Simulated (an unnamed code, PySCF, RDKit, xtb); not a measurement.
# CH2BCl2F: a search for the lowest isomer, part 2 of 2

Task: start from the formula CH2BCl2F, draw up candidate structures, narrow them down in stages, and characterise the one that lies lowest at 298.15 K.

xtb, the unnamed code and PySCF; isolated molecules.

**12. Putting it together**

Energies in kcal/mol from c746a; G adds the thermal terms to the CCSD(T)/def2-SVP + MP2/def2-TZVPP - MP2/def2-SVP energy. The columns left of the relaxed level are at the tight-binding geometries.

```csv
label,SMILES,spin,GFN2-xTB,HF/STO-3G,r2SCAN-D4/def2-SVP,PBE0-D3(BJ)/def2-SVP,HF/def2-SVP,MP2/def2-SVP,CCSD(T)/def2-SVP + MP2/def2-TZVPP - MP2/def2-SVP,G,share at equilibrium,T1
c746a,FB(Cl)CCl,singlet,0.0,0.0,0.0,0.0,0.0,0.0,0.0,0.0,100.0 %,0.012
c342c,FCB(Cl)Cl,singlet,10.6,23.4,18.8,17.5,17.9,19.2,19.9,20.4,< 0.1 %,0.011
c300a,FBC(Cl)Cl,singlet,22.2,38.5,41.7,41.5,43.5,42.8,38.7,37.5,< 0.1 %,0.012
```

Lowest found: c746a, `FB(Cl)CCl`, a singlet of point group C1. Bond lengths: C1–B2 1.571 Å, B2–Cl3 1.751 Å, C1–Cl4 1.801 Å, B2–F5 1.316 Å, C1–H6 1.096 Å, C1–H7 1.098 Å. Angles: C1–B2–Cl3 121.9°, C1–B2–F5 120.1°, Cl3–B2–F5 118.0°, B2–C1–Cl4 102.6°, B2–C1–H6 114.6°, B2–C1–H7 113.2°, Cl4–C1–H6 107.9°, Cl4–C1–H7 107.7°, H6–C1–H7 110.1°.

```xyz
7

C     2.1894    0.5338    1.8747
B     0.7303    0.7795    1.3460
Cl    0.4094    1.1862   -0.3266
Cl    2.6632    2.1595    2.4886
F    -0.2928    0.7031    2.1705
H     2.9113    0.2409    1.1031
H     2.2320   -0.1682    2.7184
```

**13. Density, orbitals and dipole (PBE0/def2-TZVPD)**

Contents of input.yaml:

```yaml
crystal:
  periodic: [false, false, false]
  atoms:
    - {symbol: C, position_ang: [2.189388, 0.533842, 1.874652]}
    - {symbol: B, position_ang: [0.730276, 0.779487, 1.345996]}
    - {symbol: Cl, position_ang: [0.409430, 1.186246, -0.326585]}
    - {symbol: Cl, position_ang: [2.663206, 2.159498, 2.488624]}
    - {symbol: F, position_ang: [-0.292761, 0.703087, 2.170458]}
    - {symbol: H, position_ang: [2.911311, 0.240923, 1.103094]}
    - {symbol: H, position_ang: [2.231986, -0.168200, 2.718395]}
basis:
  gaussian:
    orbitals: def2-TZVPD
hamiltonian:
  xc: {name: PBE0}
output: {forces: true, orbitals: {seedname: orbitals}}
```

Launch:

```bash
$ dft run input.yaml --threads 1 --pin off --max-ram 2610MiB --events-out events.jsonl --progress --plain --runs-dir runs
```

Output, cut to the lines that bear on the results:

```text
Warning: RAYON_NUM_THREADS=1 ignored (pool sized by the plan → 1); use --threads N
Functional definition: PBE0
  name "PBE0"
[...]
1254 factors; their error is unknown
[...]
mean field -29500.58430678 eV, -1084.1264770598 hartree, gradient 1.2e-5 eV, S^2 0.000000; 0 other end points of the search recorded, 0 dependent functions left out
[...]
reference -29500.58435946 eV, -1084.1264789959 hartree; 28, 28 occupied and 196, 196 virtual orbitals, 1254 factors
Total energy: -29500.58435946 eV, -1084.1264789959 hartree
Atom 0 at     2.189388     0.533842     1.874652 Å, force     0.112835    -0.164194     0.007392 eV/Å
Atom 1 at     0.730276     0.779487     1.345996 Å, force     0.006095    -0.031471    -0.034158 eV/Å
Atom 2 at     0.409430     1.186246    -0.326585 Å, force     0.009661    -0.013018     0.054447 eV/Å
Atom 3 at     2.663206     2.159498     2.488624 Å, force     0.022225    -0.136158    -0.027303 eV/Å
Atom 4 at    -0.292761     0.703087     2.170458 Å, force     0.033715    -0.000339    -0.021009 eV/Å
Atom 5 at     2.911311     0.240923     1.103094 Å, force    -0.186501     0.121826     0.223271 eV/Å
Atom 6 at     2.231986    -0.168200     2.718395 Å, force     0.001970     0.223353    -0.202641 eV/Å
Dipole moment:     0.173440    -0.333586    -0.030957 e Å
```

Wall time 40 s (1 thread of AMD EPYC (Zen 3), shared host); peak memory 0.58 GiB.

**14. Frequencies after a tight-binding relaxation (GFN2-xTB)**

Contents of start.xyz:

```xyz
7
c746a
C      2.189388     0.533842     1.874652
B      0.730276     0.779487     1.345996
Cl     0.409430     1.186246    -0.326585
Cl     2.663206     2.159498     2.488624
F     -0.292761     0.703087     2.170458
H      2.911311     0.240923     1.103094
H      2.231986    -0.168200     2.718395
```

Launch:

```bash
$ xtb start.xyz --gfn 2 --ohess tight
```

Output, cut to the lines that bear on the results:

```text
* xtb version 6.7.1
[...]
          :  # basis functions                  34          :
[...]
          :  # electrons                        30          :
[...]
          :  Hamiltonian                  GFN2-xTB          :
[...]
          :  net charge                          0          :
          :  unpaired electrons                  0          :
[...]
   *** convergence criteria satisfied after 15 iterations ***
[...]
   *** GEOMETRY OPTIMIZATION CONVERGED AFTER 11 ITERATIONS ***
[...]
   *** convergence criteria satisfied after 3 iterations ***
[...]
         ::                     SUMMARY                     ::
         :::::::::::::::::::::::::::::::::::::::::::::::::::::
         :: total energy             -18.293616368164 Eh    ::
         :: gradient norm              0.000046005403 Eh/a0 ::
         :: HOMO-LUMO gap              4.031256812029 eV    ::
         ::.................................................::
         :: SCC energy               -18.364949627944 Eh    ::
         :: -> isotropic ES            0.048255389255 Eh    ::
         :: -> anisotropic ES          0.000262930337 Eh    ::
         :: -> anisotropic XC         -0.000444843322 Eh    ::
         :: -> dispersion             -0.004230291845 Eh    ::
         :: repulsion energy           0.071333259780 Eh    ::
         :: add. restraining           0.000000000000 Eh    ::
         :: total charge               0.000000000000 e     ::
         :::::::::::::::::::::::::::::::::::::::::::::::::::::
[...]
        15        2.0000           -0.4261762             -11.5968 (HOMO)
        16                         -0.2780319              -7.5656 (LUMO)
[...]
     #   Z          covCN         q      C6AA      α(0)
     1   6 C        3.636    -0.073    22.305     6.795
     2   5 B        2.487     0.466    16.765     7.194
     3  17 Cl       0.845    -0.172   104.480    15.637
     4  17 Cl       0.930    -0.159   104.130    15.611
     5   9 F        0.740    -0.234    11.603     4.023
     6   1 H        0.925     0.085     1.927     2.171
     7   1 H        0.925     0.087     1.906     2.159
[...]
          | TOTAL ENERGY              -18.293616368433 Eh   |
          | TOTAL ENTHALPY            -18.252008115358 Eh   |
          | TOTAL FREE ENERGY         -18.290123632952 Eh   |
          | GRADIENT NORM               0.000045007908 Eh/α |
[...]
```

**15. Electronic excitations (TD-B3LYP/def2-SVPD)**

An in-house driver calls PySCF's response routines at TD-B3LYP/def2-SVPD; it has no typed input.

Output:

```text
coarse grid: 7752 points
cycle   1  E = -1083.9926843303  dE =  4.309e-01  |g| = 4.608e-01  |ddm| = 3.305e+00
cycle   2  E = -1083.9393219986  dE =  5.336e-02  |g| = 7.466e-01  |ddm| = 1.111e+00
cycle   3  E = -1084.0340921376  dE = -9.477e-02  |g| = 6.580e-02  |ddm| = 5.966e-01
cycle   4  E = -1084.0350134213  dE = -9.213e-04  |g| = 1.947e-02  |ddm| = 1.007e-01
cycle   5  E = -1084.0350969453  dE = -8.352e-05  |g| = 5.722e-03  |ddm| = 2.988e-02
cycle   6  E = -1084.0351063988  dE = -9.454e-06  |g| = 1.009e-03  |ddm| = 9.473e-03
final grid: 68256 points
cycle   7  E = -1084.1486708270  dE = -2.861e-05  |g| = 3.897e-03  |ddm| = 4.630e-02
cycle   8  E = -1084.1486688236  dE =  2.003e-06  |g| = 4.748e-03  |ddm| = 9.951e-03
cycle   9  E = -1084.1486744302  dE = -5.607e-06  |g| = 6.500e-04  |ddm| = 5.571e-03
cycle  10  E = -1084.1486745510  dE = -1.209e-07  |g| = 1.064e-04  |ddm| = 1.030e-03
cycle  11  E = -1084.1486745536  dE = -2.518e-09  |g| = 5.302e-05  |ddm| = 1.883e-04
cycle  12  E = -1084.1486745542  dE = -5.953e-10  |g| = 1.228e-05  |ddm| = 6.107e-05
converged SCF energy = -1084.1486745542

Static polarisability (au): isotropic 54.565, principal 47.349 51.411 64.936

Singlet excitations
state   eV       nm        f      main configurations
  1   5.6491    219.5   0.03654   H->L 0.98
  2   5.8612    211.5   0.00218   H-1->L 0.99
  3   6.4579    192.0   0.00283   H-2->L 0.98
  4   7.3462    168.8   0.01124   H->L+1 0.93
  5   7.3966    167.6   0.09520   H-3->L 0.95
  6   7.5467    164.3   0.00085   H-1->L+1 0.92
  7   7.7493    160.0   0.00563   H-4->L 0.90
  8   8.0452    154.1   0.00033   H->L+2 0.86

Triplet excitations (Tamm-Dancoff, eV): 5.0694 5.4325 6.2729
```

The roots found:

```csv
excited state,energy (eV),strength
1,5.649,0.0365
2,5.861,0.0022
3,6.458,0.0028
4,7.346,0.0112
5,7.397,0.0952
6,7.547,0.0008
7,7.749,0.0056
8,8.045,0.0003
```

**16. NMR shieldings (GIAO PBE0/pcSseg-1)**

An in-house driver calls PySCF's response routines at GIAO PBE0/pcSseg-1; it has no typed input.

Output:

```text
coarse grid: 7752 points
cycle   1  E = -1083.9009868446  dE =  4.818e-01  |g| = 4.730e-01  |ddm| = 2.315e+00
cycle   2  E = -1083.8617465499  dE =  3.924e-02  |g| = 7.111e-01  |ddm| = 7.338e-01
cycle   3  E = -1083.9435731121  dE = -8.183e-02  |g| = 5.453e-02  |ddm| = 4.080e-01
cycle   4  E = -1083.9441443760  dE = -5.713e-04  |g| = 2.214e-02  |ddm| = 6.373e-02
cycle   5  E = -1083.9442376580  dE = -9.328e-05  |g| = 4.468e-03  |ddm| = 2.047e-02
cycle   6  E = -1083.9442424889  dE = -4.831e-06  |g| = 1.425e-03  |ddm| = 5.220e-03
final grid: 68256 points
cycle   7  E = -1083.9745414869  dE = -3.883e-05  |g| = 4.647e-03  |ddm| = 1.368e-02
cycle   8  E = -1083.9745414175  dE =  6.944e-08  |g| = 3.953e-03  |ddm| = 5.846e-03
cycle   9  E = -1083.9745447613  dE = -3.344e-06  |g| = 9.047e-04  |ddm| = 3.211e-03
cycle  10  E = -1083.9745449445  dE = -1.832e-07  |g| = 1.618e-04  |ddm| = 8.290e-04
cycle  11  E = -1083.9745449504  dE = -5.974e-09  |g| = 4.630e-05  |ddm| = 1.810e-04
cycle  12  E = -1083.9745449509  dE = -4.497e-10  |g| = 1.364e-05  |ddm| = 3.627e-05
converged SCF energy = -1083.9745449509

GIAO shielding tensors (ppm)
atom      isotropic    diamagn.    paramagn.     s11        s22        s33       span
  0 C      151.506     250.508     -99.002    140.180    143.706    170.631     30.451
  1 B       60.885     189.549    -128.664     32.989     68.609     81.058     48.068
  2 Cl     770.845    1149.240    -378.395    531.732    860.306    920.497    388.765
  3 Cl     915.371    1142.529    -227.158    788.101    871.212   1086.799    298.698
  4 F      199.421     467.951    -268.529     34.484    169.011    394.769    360.285
  5 H       28.364      28.816      -0.453     24.385     26.306     34.400     10.015
  6 H       28.349      27.542       0.806     23.635     26.476     34.935     11.301
```

Isotropic shieldings, averaged over atoms that the bond graph makes equivalent (absolute, not shifts):

```csv
atoms,shielding (ppm)
C1,151.5
B2,60.9
Cl3,770.8
Cl4,915.4
F5,199.4
"H6, H7",28.36
```

**17. The cation at the same geometry (PBE0/def2-TZVPD)**

Changes to input.yaml since step 13:

```diff
@@ -13,4 +13,7 @@
     orbitals: def2-TZVPD
+total_charge: 1
+magnetization:
+  spin_polarized: true
+  initial_magnetization: 1
 hamiltonian:
-  xc: {name: PBE0}
-output: {forces: true, orbitals: {seedname: orbitals}}
+  xc: pbe0
```

Launch:

```bash
$ dft run input.yaml --threads 1 --pin off --max-ram 2610MiB --events-out events.jsonl --progress --plain --runs-dir runs
```

Output:

```text
Warning: RAYON_NUM_THREADS=1 ignored (pool sized by the plan → 1); use --threads N
[... 2 set-up lines as earlier in the session ...]
  parameter a = 0.25
  parameter kappa = 0.804
  parameter beta = 0.06672455060314922
  exchange = (1 - a)*pbe_x(kappa = kappa, mu = beta*pi^2/3) + a*exact_x
  correlation = pbe_c(beta = beta)
1254 factors; their error is unknown
mean field evaluation 1: about -29478.7433 eV, gradient 5.2e1 eV
mean field evaluation 2: about -29448.6163 eV, gradient 9.8e1 eV
mean field evaluation 4: about -29488.9975 eV, gradient 9.2e0 eV
mean field evaluation 8: about -29489.5577 eV, gradient 7.7e-1 eV
mean field evaluation 16: about -29489.6599 eV, gradient 9.5e-2 eV
mean field evaluation 32: about -29489.6605 eV, gradient 6.0e-5 eV
mean field -29489.66054532 eV, -1083.7250362305 hartree, gradient 1.3e-5 eV, S^2 0.755558; 4 other end points of the search recorded, 0 dependent functions left out
reference -29489.66058863 eV, -1083.7250378223 hartree; 28, 27 occupied and 196, 197 virtual orbitals, 1254 factors
Total energy: -29489.66058863 eV, -1083.7250378223 hartree
```

Wall time 96 s (1 thread of AMD EPYC (Zen 3), shared host); peak memory 0.72 GiB.

Difference from the parent: 10.92 eV.

**18. The anion at the same geometry (PBE0/def2-TZVPD)**

Changes to input.yaml since step 17:

```diff
@@ -13,3 +13,3 @@
     orbitals: def2-TZVPD
-total_charge: 1
+total_charge: -1
 magnetization:
@@ -19 +19,3 @@
   xc: pbe0
+scf:
+  lower_state_search: "off"
```

Launch:

```bash
$ dft run input.yaml --threads 1 --pin off --max-ram 2610MiB --events-out events.jsonl --progress --plain --runs-dir runs
```

Output, cut to the lines that bear on the results:

```text
Warning: RAYON_NUM_THREADS=1 ignored (pool sized by the plan → 1); use --threads N
[... 2 set-up lines as earlier in the session ...]
[...]
1254 factors; their error is unknown
[...]
mean field -29500.30498707 eV, -1084.1162122500 hartree, gradient 5.7e-6 eV, S^2 0.753368; 0 other end points of the search recorded, 0 dependent functions left out
reference -29500.30503300 eV, -1084.1162139377 hartree; 29, 28 occupied and 195, 196 virtual orbitals, 1254 factors
Total energy: -29500.30503300 eV, -1084.1162139377 hartree
Checks for a lower state left out: stability, starts, cluster_reference, orbital_swaps, neighbouring_geometries, increment
```

Run time: 40 s. Hardware: 1 thread of AMD EPYC (Zen 3), shared host; peak memory 0.62 GiB.

Parent less the species with the added electron: -0.28 eV. The extra electron isn't bound at this geometry, so the number measures the basis, not the molecule.

**19. The triplet at the same geometry (PBE0/def2-TZVPD)**

Changes to input.yaml since step 18:

```diff
@@ -13,9 +13,6 @@
     orbitals: def2-TZVPD
-total_charge: -1
 magnetization:
   spin_polarized: true
-  initial_magnetization: 1
+  initial_magnetization: 2
 hamiltonian:
   xc: pbe0
-scf:
-  lower_state_search: "off"
```

Launch:

```bash
$ dft run input.yaml --threads 1 --pin off --max-ram 2610MiB --events-out events.jsonl --progress --plain --runs-dir runs
```

Output, cut to the lines that bear on the results:

```text
Warning: RAYON_NUM_THREADS=1 ignored (pool sized by the plan → 1); use --threads N
[... 7 set-up lines as earlier in the session ...]
1254 factors; their error is unknown
mean field evaluation 1: about -29488.9417 eV, gradient 3.8e1 eV
mean field evaluation 2: about -29473.4117 eV, gradient 6.5e1 eV
mean field evaluation 4: about -29495.0680 eV, gradient 6.2e0 eV
mean field evaluation 8: about -29495.3031 eV, gradient 1.9e-1 eV
mean field evaluation 16: about -29495.3674 eV, gradient 1.4e-2 eV
mean field evaluation 32: about -29495.3674 eV, gradient 2.4e-5 eV
mean field -29495.36740505 eV, -1083.9347594573 hartree, gradient 2.4e-5 eV, S^2 2.005956; 4 other end points of the search recorded, 0 dependent functions left out
reference -29495.36745851 eV, -1083.9347614220 hartree; 29, 27 occupied and 195, 197 virtual orbitals, 1254 factors
Total energy: -29495.36745851 eV, -1083.9347614220 hartree
```

Run time: 90 s. Hardware: 1 thread of AMD EPYC (Zen 3), shared host; peak memory 0.7 GiB.

It lies 5.22 eV above the singlet.

**20. Stability of the closed-shell solution (PBE0/def2-SVP)**

Contents of job.py:

```python
from pyscf import gto, dft

mol = gto.M(
    atom='''
C        2.189388       0.533842       1.874652
B        0.730276       0.779487       1.345996
Cl       0.409430       1.186246      -0.326585
Cl       2.663206       2.159498       2.488624
F       -0.292761       0.703087       2.170458
H        2.911311       0.240923       1.103094
H        2.231986      -0.168200       2.718395
''',
    max_memory=1860,
    basis='def2-svp',
    charge=0,
    verbose=3,
)

mf = dft.RKS(mol, xc='pbe0')
mf = mf.density_fit(auxbasis='def2-universal-jkfit')
mf.grids.level = 3
mf.max_cycle = 100
mf.kernel()
if not mf.converged:
    mf = mf.newton().run(mf.mo_coeff, mf.mo_occ)

etot = mf.e_tot
print(f'total energy: {etot:.8f} hartree')
mo_i, mo_e, stable_i, stable_e = mf.stability(internal=True, external=True, return_status=True)
print('stable: internal', stable_i, 'external', stable_e)
```

Launch:

```bash
$ OMP_NUM_THREADS=1 python job.py
```

Output:

```text
converged SCF energy = -1083.61762972374
total energy: -1083.61762972 hartree
<class 'pyscf.df.df_jk.DFRKS'> wavefunction is stable in the internal stability analysis
<class 'pyscf.df.df_jk.DFRKS'> wavefunction is stable in the real -> complex stability analysis
<class 'pyscf.df.df_jk.DFRKS'> wavefunction is stable in the RHF/RKS -> UHF/UKS stability analysis
stable: internal True external True
```

**21. Summary of results**

What follows sums up all 2 parts.

| quantity | value |
| --- | --- |
| lowest structure found | FB(Cl)CCl, singlet, C1 |
| next finalist | FCB(Cl)Cl, singlet, 20.4 kcal/mol higher in G |
| share at equilibrium, among the finalists | 100.0 % |
| funnel | 23 starts, 16 minima at GFN2-xTB, 11 screening runs, 3 relaxed, 3 ranked |
| harmonic wavenumbers, lowest and highest (PBE0-D3(BJ)/def2-SVP) | 43 and 3205 cm⁻¹ |
| rotational constants, same geometry | 0.1639, 0.05842, 0.04877 cm⁻¹ |
| dipole moment (PBE0/def2-TZVPD) | 1.81 D |
| HOMO energy (PBE0/def2-TZVPD) | -8.70 eV |
| LUMO energy (PBE0/def2-TZVPD) | -1.45 eV |
| HOMO–LUMO gap (PBE0/def2-TZVPD) | 7.25 eV |
| lowest excitation (TD-B3LYP/def2-SVPD) | 5.65 eV (f = 0.037) |
| strongest of the states computed, same level | 7.40 eV (f = 0.095) |
| lowest triplet excitation, same level, Tamm-Dancoff | 5.07 eV |
| vertical ionisation energy | 10.92 eV |
| vertical electron affinity | -0.28 eV (unbound: the value depends on the basis) |
| vertical triplet less singlet | +5.22 eV |

`FB(Cl)CCl` comes out lowest. Among the finalists first place is clear (20.4 kcal/mol); structures outside the list aren't covered. GFN2-xTB, HF/STO-3G, r2SCAN-D4/def2-SVP, PBE0-D3(BJ)/def2-SVP, HF/def2-SVP and MP2/def2-SVP already put its bonding pattern lowest among the structures in one piece. The search is not exhaustive (a finite list of starts, one conformer a finalist), so a lower isomer can't be ruled out. Patterns outside the rules of the enumeration were met only by chance.
